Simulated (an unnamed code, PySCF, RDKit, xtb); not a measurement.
**Which structure has the formula Si2HOF+?**

Task: start from the formula Si2HOF+ (charge +1, odd number of electrons), draw up candidate structures, narrow them down in stages, and characterise the one that lies lowest at 298.15 K.

The funnel: GFN2-xTB relaxations, single points with a density functional, relaxations at B3LYP/6-31G*, harmonic vibrations, and a last energy at a higher level. All values are calculated.

6 further runs of the same task are left out: 6 set aside as unsound or not needed.

## Step 1: Possible bonding patterns

All bonding patterns within simple valence rules are listed by program: one Lewis structure each, at most two rings and one unusual centre or charged pair. O–O, O–halogen and N–halogen bonds and N–N–N chains are not drawn. That gives 12 candidates.

```csv
label,SMILES,spin
c023,[O]/[SiH]=[Si+]/F,doublet
c041,F[Si]1O[SiH+]1,doublet
c054,O=[Si+][SiH]F,doublet
c097,[O][Si](F)=[SiH+],doublet
c203,F[Si@@H]1[O+]=[Si]1,doublet
c438,F/[Si]=[O+]\[SiH],doublet
c489,[O]/[SiH]=[Si+]\F,doublet
c526,F[Si]1=[Si][OH+]1,doublet
c576,O/[Si+]=[Si]/F,doublet
c671,O/[Si+]=[Si]\F,doublet
c812,F[SiH][O+]=[Si],doublet
c845,F/[Si]=[O+]/[SiH],doublet
```

Candidates are built by distance geometry, with a force field where one applies, in up to four conformers (letters a to d). 10 starts with atoms placed at random are added, to find patterns that the rules miss.

## Step 2: Search with GFN2-xTB

All 34 starts are relaxed the same way. One of them, c475 (atoms placed at random), in full:

Input file start.xyz:

```xyz
5
c475
F     -0.490580     0.092360     0.293470
O      0.504790     1.066210    -0.371260
Si    -0.150900    -1.432650     0.275140
Si     1.851720     0.092850    -0.230070
H      0.705970    -0.363310     1.137100
```

Run with:

```
$ xtb start.xyz --gfn 2 --opt --chrg 1 --uhf 1
```

The log of the run (excerpt; [...] marks lines left out):

```text
* xtb version 6.7.1
[...]
          :  # basis functions                  29          :
[...]
          :  # electrons                        21          :
[...]
          :  Hamiltonian                  GFN2-xTB          :
[...]
          :  net charge                          1          :
          :  unpaired electrons                  1          :
[...]
   *** convergence criteria satisfied after 17 iterations ***
[...]
   *** GEOMETRY OPTIMIZATION CONVERGED AFTER 46 ITERATIONS ***
[...]
   *** convergence criteria satisfied after 3 iterations ***
[...]
         ::                     SUMMARY                     ::
         :::::::::::::::::::::::::::::::::::::::::::::::::::::
         :: total energy             -12.351480853565 Eh    ::
         :: gradient norm              0.000633032540 Eh/a0 ::
         :: HOMO-LUMO gap              1.593825732686 eV    ::
         ::.................................................::
         :: SCC energy               -12.404151177180 Eh    ::
         :: -> isotropic ES            0.124422882458 Eh    ::
         :: -> anisotropic ES         -0.003700422995 Eh    ::
         :: -> anisotropic XC         -0.016918454911 Eh    ::
         :: -> dispersion             -0.002380603416 Eh    ::
         :: repulsion energy           0.052670323615 Eh    ::
         :: add. restraining           0.000000000000 Eh    ::
         :: total charge               1.000000000000 e     ::
         :::::::::::::::::::::::::::::::::::::::::::::::::::::
[...]
        11        1.0000           -0.5410795             -14.7235 (HOMO)
        12                         -0.4825074             -13.1297 (LUMO)
[...]
     #   Z          covCN         q      C6AA      α(0)
     1   9 F        0.705    -0.135    10.595     3.844
     2   8 O        0.779    -0.339    20.535     6.074
     3  14 Si       1.604     0.630   175.783    28.211
     4  14 Si       0.771     0.611   212.992    31.716
     5   1 H        0.907     0.234     0.945     1.520
[...]
     #   Z sym  total        # sym  WBO       # sym  WBO       # sym  WBO
 ---------------------------------------------------------------------------
     1   9 F    1.414 --     3 Si   1.365
     2   8 O    2.416 --     4 Si   2.118     5 H    0.168     3 Si   0.125
     3  14 Si   2.301 --     1 F    1.365     5 H    0.677     4 Si   0.134
                             2 O    0.125
     4  14 Si   2.305 --     2 O    2.118     3 Si   0.134
     5   1 H    0.927 --     3 Si   0.677     2 O    0.168
 ---------------------------------------------------------------------------
[...]
molecular dipole:
                 x           y           z       tot (Debye)
 q only:        2.007      -0.331       0.604
   full:        2.249      -0.047       0.307       5.770
molecular quadrupole (traceless):
[...]
          | TOTAL ENERGY              -12.351480853565 Eh   |
          | GRADIENT NORM               0.000633032540 Eh/α |
          | HOMO-LUMO GAP               1.593825732686 eV   |
           -------------------------------------------------
[...]
```

## Step 3: The minima found

34 of the 34 relaxations converged; 18 ended on a minimum already found. 16 distinct structures remain:

| label | start | SMILES after | spin | energy (kcal/mol) | note |
| --- | --- | --- | --- | --- | --- |
| c812a | drawn and random | F[SiH][O+]=[Si] | doublet | 0.0 |  |
| c147 | random | [OH][Si][Si][F] ‡ | doublet | 13.5 |  |
| c438a | drawn | [F][Si][O][SiH] ‡ | doublet | 15.5 |  |
| c041b | drawn | [F][Si][O][SiH] ‡ | doublet | 15.5 | bonds changed |
| c845b | drawn | F/[Si]=[O+]/[SiH] | doublet | 16.2 |  |
| c191 | random | [OH][Si]([F])[Si] ‡ | doublet | 16.3 |  |
| c952 | random and drawn | [OH][Si][Si][F] ‡ | doublet | 18.4 |  |
| c576b | drawn | [OH][Si][Si][F] ‡ | doublet | 18.7 |  |
| c054b | drawn | O=[Si+][SiH]F | doublet | 19.5 |  |
| c203b | drawn | F[Si@@H]1[O+]=[Si]1 | doublet | 19.6 |  |
| c023b | drawn | [O][SiH][Si][F] ‡ | doublet | 24.0 |  |
| c023a | drawn | [O][SiH][Si][F] ‡ | doublet | 26.3 |  |
| c097b | drawn | [O][Si]([F])[SiH] ‡ | doublet | 37.8 |  |
| c475 | random | [F][SiH].[O][Si] ‡ | doublet | 39.2 | fell apart |
| c526b | drawn | [F][Si][OH][Si] ‡ | doublet | 40.4 |  |
| c805 | random | [FH].[O]1[Si][Si]1 ‡ | doublet | 59.3 | fell apart |

‡ marks the bonded skeleton alone, with all bonds drawn single: no Lewis structure was assigned that passes a check against the bond lengths.

GFN2-xTB has no spin polarisation, so it can't rank spin states and is rough for open shells.

## Step 4: Screening with a density functional

A choice of the minima (the low ones first, few conformers of a pattern, up to a cap) and the lowest that fell apart get a single point at r2SCAN-D4/def2-SVP on the tight-binding geometry, and one at HF/STO-3G for comparison. The first, c812a:

Input file input.yaml:

```yaml
crystal:
  periodic: [false, false, false]
  atoms:
    - {symbol: F, position_ang: [-0.886458, -1.148374, 1.280296]}
    - {symbol: O, position_ang: [0.672074, -1.512247, -0.735460]}
    - {symbol: Si, position_ang: [-0.412277, -0.527735, -0.088933]}
    - {symbol: Si, position_ang: [1.836556, -2.518283, -1.242159]}
    - {symbol: H, position_ang: [-1.229174, 0.261271, -0.946161]}
basis:
  gaussian:
    orbitals: def2-SVP
total_charge: 1
magnetization:
  spin_polarized: true
  initial_magnetization: 1
hamiltonian:
  xc: {name: r2SCAN}
  dispersion: d4
scf:
  lower_state_search: "off"
output: {orbitals: {seedname: orbitals}}
```

Run with:

```
$ dft run input.yaml --threads 1 --pin off --max-ram 2610MiB --events-out events.jsonl --progress --plain --runs-dir runs
```

The log of the run (excerpt; [...] marks lines left out):

```text
Warning: RAYON_NUM_THREADS=1 ignored (pool sized by the plan → 1); use --threads N
Functional definition: r2SCAN
  name "r2SCAN"
[...]
741 factors; their error is unknown
[...]
mean field -20516.05711766 eV, -753.9511927912 hartree, gradient 2.8e-6 eV, S^2 0.761186; 0 other end points of the search recorded, 0 dependent functions left out
reference -20516.05712866 eV, -753.9511931954 hartree; 23, 22 occupied and 46, 47 virtual orbitals, 741 factors
Total energy: -20516.08203318 eV, -753.9521084194 hartree
Checks for a lower state left out: stability, starts, cluster_reference, orbital_swaps, neighbouring_geometries, increment
```

Wall time 2 s (1 thread of Intel Xeon 6975P-C (Granite Rapids), shared host).

Relative energies in kcal/mol, each column from its lowest structure that stays in one piece:

```csv
label,SMILES,spin,GFN2-xTB,HF/STO-3G,r2SCAN-D4/def2-SVP
c812a,F[SiH][O+]=[Si],doublet,0.0,0.0,0.0
c203b,F[Si@@H]1[O+]=[Si]1,doublet,19.6,12.4,3.8
c845b,F/[Si]=[O+]/[SiH],doublet,16.2,0.7,8.9
c041b,[F][Si][O][SiH] ‡,doublet,15.5,0.2,9.0
c438a,[F][Si][O][SiH] ‡,doublet,15.5,0.5,9.3
c952,[OH][Si][Si][F] ‡,doublet,18.4,13.4,25.7
c576b,[OH][Si][Si][F] ‡,doublet,18.7,14.5,27.0
c191,[OH][Si]([F])[Si] ‡,doublet,16.3,35.3,27.2
c147,[OH][Si][Si][F] ‡,doublet,13.5,56.0,38.2
c475,[F][SiH].[O][Si] ‡,doublet,39.2,54.7,43.5
c023b,[O][SiH][Si][F] ‡,doublet,24.0,51.1,56.5
c054b,O=[Si+][SiH]F,doublet,19.5,59.8,56.8
c023a,[O][SiH][Si][F] ‡,doublet,26.3,53.3,59.4
```

‡ marks the bonded skeleton alone, with all bonds drawn single: no Lewis structure was assigned that passes a check against the bond lengths.

## Step 5: Patterns that tight binding lost

Some ordinary bonding patterns rearranged or fell apart under GFN2-xTB. Their starts are relaxed at r2SCAN-D4/def2-SVP instead (label ending in r). The first, c526ar:

Input file input.yaml:

```yaml
crystal:
  periodic: [false, false, false]
  atoms:
    - symbol: F
      position_ang: [-1.564454, -2.095235, -1.306157]
    - symbol: O
      position_ang: [0.548483, -1.030876, -0.122220]
    - symbol: Si
      position_ang: [-1.025820, -1.377502, 0.035640]
    - symbol: Si
      position_ang: [0.928740, 0.125910, -1.092440]
    - symbol: H
      position_ang: [1.047111, -1.100273, 0.748191]
basis:
  gaussian:
    orbitals: def2-SVP
total_charge: 1
magnetization:
  spin_polarized: true
  initial_magnetization: 1
hamiltonian:
  xc: r2scan
  dispersion: d4
relax:
  f_tol: 0.01
output: {orbitals: {seedname: orbitals}}
```

Run with:

```
$ dft run input.yaml --threads 1 --pin off --max-ram 2610MiB --events-out events.jsonl --progress --plain --runs-dir runs
```

The log of the run (excerpt; [...] marks lines left out):

```text
Warning: RAYON_NUM_THREADS=1 ignored (pool sized by the plan → 1); use --threads N
[...]
Functional definition: r2SCAN
  name "r2SCAN"
[...]
741 factors; their error is unknown
[...]
mean field -20512.91530627 eV, -753.8357333521 hartree, gradient 3.5e-5 eV, S^2 0.759275; 5 other end points of the search recorded, 0 dependent functions left out
[...]
reference -20512.91531709 eV, -753.8357337495 hartree; 23, 22 occupied and 46, 47 virtual orbitals, 741 factors
relax step   1: F+E_penalty+E_count = -20512.94068127 eV  Δ(F+E_penalty+E_count) = +0.000e0 eV  max|allowed force component| = 8.337e0 eV/Å  Δτ_max = 0.0000 Å  (85 SCF iters, accepted)
[...]
relax step   5: F+E_penalty+E_count = -20514.93502748 eV  Δ(F+E_penalty+E_count) = +1.090e-1 eV  max|allowed force component| = 2.088e0 eV/Å  Δτ_max = 0.1991 Å  (55 SCF iters, rejected (line search))
[...]
relax step  17: F+E_penalty+E_count = -20515.39307797 eV  Δ(F+E_penalty+E_count) = -3.235e-5 eV  max|allowed force component| = 6.502e-3 eV/Å  Δτ_max = 0.0020 Å  (35 SCF iters, accepted)
741 factors; their error is unknown
[...]
mean field -20515.36818320 eV, -753.9258749165 hartree, gradient 1.3e-5 eV, S^2 0.771613; 2 other end points of the search recorded, 0 dependent functions left out
[...]
reference -20515.36819382 eV, -753.9258753067 hartree; 23, 22 occupied and 46, 47 virtual orbitals, 741 factors
Total energy: -20515.39308859 eV, -753.9267901726 hartree
Atom 0 at    -1.313924    -2.339316    -1.124880 Å, force     0.001442    -0.001123    -0.001270 eV/Å
Atom 1 at     0.640203    -0.943304     0.109720 Å, force    -0.003383    -0.003354     0.001012 eV/Å
Atom 2 at    -1.421461    -1.011876    -0.218993 Å, force    -0.002044     0.002089     0.001967 eV/Å
Atom 3 at     0.710659     0.257118    -1.117035 Å, force    -0.000183     0.006040    -0.006502 eV/Å
Atom 4 at     1.318584    -1.440598     0.614202 Å, force     0.004167    -0.003652     0.004792 eV/Å
Dipole moment:     0.566312     0.436744     0.276173 e Å
```

Wall time 56 s (1 thread of Intel Xeon 6975P-C (Granite Rapids), shared host).

Energies at r2SCAN-D4/def2-SVP after that relaxation, from the lowest structure of the screen (which was not relaxed at this level):

```csv
label,SMILES,spin,energy (kcal/mol)
c526ar,[F][Si]1[OH][Si]1 ‡,doublet,15.9
```

‡ marks the bonded skeleton alone, with all bonds drawn single: no Lewis structure was assigned that passes a check against the bond lengths.

## Step 6: Third filter: density-functional geometries

6 candidates are relaxed at B3LYP/6-31G* (chosen among the lowest in one piece). The first, c812a:

Input file input.yaml:

```yaml
crystal:
  periodic: [false, false, false]
  atoms:
    - {symbol: F, position_ang: [-0.886458, -1.148374, 1.280296]}
    - {symbol: O, position_ang: [0.672074, -1.512247, -0.735460]}
    - {symbol: Si, position_ang: [-0.412277, -0.527735, -0.088933]}
    - {symbol: Si, position_ang: [1.836556, -2.518283, -1.242159]}
    - {symbol: H, position_ang: [-1.229174, 0.261271, -0.946161]}
basis:
  gaussian:
    orbitals: 6-31G_st_-spherical.json
relax:
  f_tol: 0.003
hamiltonian:
  xc: {name: B3LYP}
total_charge: 1
magnetization:
  spin_polarized: true
  initial_magnetization: 1
```

The basis set 6-31G* is read from a file made from the Basis Set Exchange's data (not shown).

Run with:

```
$ dft run input.yaml --threads 1 --pin off --max-ram 2610MiB --events-out events.jsonl --progress --plain --runs-dir runs
```

The log of the run (excerpt; [...] marks lines left out):

```text
Warning: RAYON_NUM_THREADS=1 ignored (pool sized by the plan → 1); use --threads N
[...]
Functional definition: B3LYP
  name "B3LYP"
[...]
654 factors; integrals over basis functions are off by at most 4.8e-4 eV
[...]
mean field -20528.33690226 eV, -754.4024665514 hartree, gradient 4.2e-6 eV, S^2 0.755938; 2 other end points of the search recorded, 0 dependent functions left out
[...]
reference -20528.33713062 eV, -754.4024749437 hartree; 23, 22 occupied and 43, 44 virtual orbitals, 654 factors
relax step   1: F+E_penalty+E_count = -20528.33690226 eV  Δ(F+E_penalty+E_count) = +0.000e0 eV  max|allowed force component| = 1.717e0 eV/Å  Δτ_max = 0.0000 Å  (77 SCF iters, accepted)
[...]
relax step   3: F+E_penalty+E_count = -20528.79787477 eV  Δ(F+E_penalty+E_count) = -1.445e-1 eV  max|allowed force component| = 1.688e0 eV/Å  Δτ_max = 0.1302 Å  (38 SCF iters, accepted)
[...]
654 factors; integrals over basis functions are off by at most 5.2e-4 eV
[...]
mean field -20528.86370296 eV, -754.4218261202 hartree, gradient 1.7e-5 eV, S^2 0.751970; 1 other end points of the search recorded, 0 dependent functions left out
[...]
reference -20528.86393147 eV, -754.4218345176 hartree; 23, 22 occupied and 43, 44 virtual orbitals, 654 factors
Total energy: -20528.86393147 eV, -754.4218345176 hartree
Atom 0 at    -0.982721    -1.180601     1.219994 Å, force     0.001049     0.000193     0.000177 eV/Å
Atom 1 at     0.752420    -1.484473    -0.723289 Å, force    -0.000171    -0.000260    -0.000374 eV/Å
Atom 2 at    -0.291361    -0.313720     0.076706 Å, force    -0.000261    -0.001385     0.001800 eV/Å
Atom 3 at     1.747572    -2.548488    -1.312709 Å, force    -0.000328     0.000568     0.000363 eV/Å
Atom 4 at    -1.245187     0.081914    -0.993121 Å, force    -0.000290     0.000883    -0.001966 eV/Å
Dipole moment:     0.816243    -0.348686    -0.759805 e Å
```

Run time: 21 s. Hardware: 1 thread of Intel Xeon 6975P-C (Granite Rapids), shared host.

Energy change by step (eV): 0.0000, -0.3165, -0.4610, -0.5130, -0.5258, -0.5266, -0.5268, -0.5268, -0.5268.

After the run. Bond lengths: F1–Si3 1.593 Å, O2–Si3 1.761 Å, O2–Si4 1.572 Å, Si3–H5 1.487 Å. Angles: F1–Si3–O2 102.8°, Si3–O2–Si4 174.9°, F1–Si3–H5 112.5°, O2–Si3–H5 103.3°.

## Step 7: After refinement

| label | spin | r2SCAN-D4/def2-SVP (kcal/mol) | B3LYP/6-31G*, relaxed (kcal/mol) | time | note |
| --- | --- | --- | --- | --- | --- |
| c812a | doublet | 0.0 | 0.0 | 21 s |  |
| c203b | doublet | 3.8 | 12.5 | 24 s |  |
| c041b | doublet | 9.0 | 16.3 | 32 s | same minimum as c845b |
| c438a | doublet | 9.3 | 16.3 | 29 s | same minimum as c845b |
| c845b | doublet | 8.9 | 16.3 | 29 s |  |
| c526ar | doublet | 15.9 | 27.7 | 27 s | rearranged to [OH][Si][Si][F] ‡ |

‡ marks the bonded skeleton alone, with all bonds drawn single: no Lewis structure was assigned that passes a check against the bond lengths.

c812a: Bond lengths: F1–Si3 1.593 Å, O2–Si3 1.761 Å, O2–Si4 1.572 Å, Si3–H5 1.487 Å. Angles: F1–Si3–O2 102.8°, Si3–O2–Si4 174.9°, F1–Si3–H5 112.5°, O2–Si3–H5 103.3°.

c203b: Bond lengths: F1–Si3 1.578 Å, O2–Si3 1.690 Å, O2–Si4 1.659 Å, Si3–H5 1.469 Å. Angles: F1–Si3–O2 113.0°, Si3–O2–Si4 99.0°, F1–Si3–H5 115.6°, O2–Si3–H5 115.9°. A long bond or contact: Si3–Si4 2.548 Å.

c041b: Bond lengths: F1–Si3 1.597 Å, O2–Si3 1.794 Å, O2–Si4 1.581 Å, Si4–H5 1.517 Å. Angles: F1–Si3–O2 96.0°, Si3–O2–Si4 178.7°, O2–Si4–H5 115.4°.

c438a: Bond lengths: F1–Si3 1.596 Å, O2–Si3 1.794 Å, O2–Si4 1.581 Å, Si4–H5 1.517 Å. Angles: F1–Si3–O2 95.9°, Si3–O2–Si4 178.7°, O2–Si4–H5 115.4°.

## Step 8: Harmonic analysis of the finalists

The lowest few in one piece go on as finalists (c526ar drops out). Harmonic vibrations at B3LYP/6-31G* test each finalist and give the zero-point energy and the thermal terms. The first, c812a:

Input file input.yaml:

```yaml
crystal:
  periodic: [false, false, false]
  atoms:
    - {symbol: F, position_ang: [-0.982721, -1.180601, 1.219994]}
    - {symbol: O, position_ang: [0.752420, -1.484473, -0.723289]}
    - {symbol: Si, position_ang: [-0.291361, -0.313720, 0.076706]}
    - {symbol: Si, position_ang: [1.747572, -2.548488, -1.312709]}
    - {symbol: H, position_ang: [-1.245187, 0.081914, -0.993121]}
basis:
  gaussian: {orbitals: 6-31G_st_-spherical.json}
total_charge: 1
magnetization: {spin_polarized: true, initial_magnetization: 1}
hamiltonian: {xc: {name: B3LYP}}
scf: {lower_state_search: "off"}
phonons: {}
```

The basis set 6-31G* is read from a file made from the Basis Set Exchange's data (not shown).

Run with:

```
$ dft run input.yaml --threads 1 --pin off --max-ram 2610MiB --events-out events.jsonl --progress --plain --runs-dir runs
```

The log of the run (excerpt; [...] marks lines left out):

```text
Warning: RAYON_NUM_THREADS=1 ignored (pool sized by the plan → 1); use --threads N
Functional definition: B3LYP
  name "B3LYP"
[...]
654 factors; integrals over basis functions are off by at most 5.2e-4 eV
[...]
mean field -20528.86370313 eV, -754.4218261264 hartree, gradient 5.0e-6 eV, S^2 0.751970; 0 other end points of the search recorded, 0 dependent functions left out
[...]
reference -20528.86393154 eV, -754.4218345204 hartree; 23, 22 occupied and 43, 44 virtual orbitals, 654 factors
[...]
654 factors; integrals over basis functions are off by at most 5.2e-4 eV
mean field -20528.86367862 eV, -754.4218252259 hartree, gradient 2.6e-6 eV, S^2 0.751969; 0 other end points of the search recorded, 0 dependent functions left out
[...]
reference -20528.86390702 eV, -754.4218336194 hartree; 23, 22 occupied and 43, 44 virtual orbitals, 654 factors
[...]
654 factors; integrals over basis functions are off by at most 5.2e-4 eV
[...]
mean field -20528.86367662 eV, -754.4218251521 hartree, gradient 1.9e-6 eV, S^2 0.751978; 0 other end points of the search recorded, 0 dependent functions left out
[...]
reference -20528.86390505 eV, -754.4218335468 hartree; 23, 22 occupied and 43, 44 virtual orbitals, 654 factors
Total energy: -20528.86393154 eV, -754.4218345204 hartree
Atom 0 at    -0.982721    -1.180601     1.219994 Å, force     0.000996     0.000215     0.000205 eV/Å
Atom 1 at     0.752420    -1.484473    -0.723289 Å, force    -0.000208    -0.000280    -0.000404 eV/Å
Atom 2 at    -0.291361    -0.313720     0.076706 Å, force    -0.000165    -0.001417     0.001805 eV/Å
Atom 3 at     1.747572    -2.548488    -1.312709 Å, force    -0.000310     0.000603     0.000368 eV/Å
Atom 4 at    -1.245187     0.081914    -0.993121 Å, force    -0.000312     0.000879    -0.001973 eV/Å
Dipole moment:     0.816244    -0.348686    -0.759806 e Å
Vibrations: 102.35 180.38 296.60 479.79 704.52 740.47 954.54 1129.98 2229.41 cm⁻¹, zero-point energy 0.422665 eV
Checks for a lower state left out: stability, starts, cluster_reference, orbital_swaps, neighbouring_geometries, increment
```

It took 41 s on 1 thread of Intel Xeon 6975P-C (Granite Rapids), shared host.

## Step 9: Thermal terms of the finalists

At 298.15 K and 1 atm, ideal gas, rigid rotor and harmonic oscillator:

```csv
label,SMILES,spin,point group,lowest mode (cm⁻¹),zero-point (kcal/mol),G − E (kcal/mol)
c812a,F[SiH][O+]=[Si],doublet,C1,102,9.7,-9.3
c203b,F[Si@@H]1[O+]=[Si]1,doublet,C1,130,9.9,-8.9
c845b,[F][Si][O][SiH] ‡,doublet,C1,86,8.3,-11.5
```

Chiral structures get −RT ln 2 for their mirror image.

‡ marks the bonded skeleton alone, with all bonds drawn single: no Lewis structure was assigned that passes a check against the bond lengths.

(Part 1 of 2 ends here.)
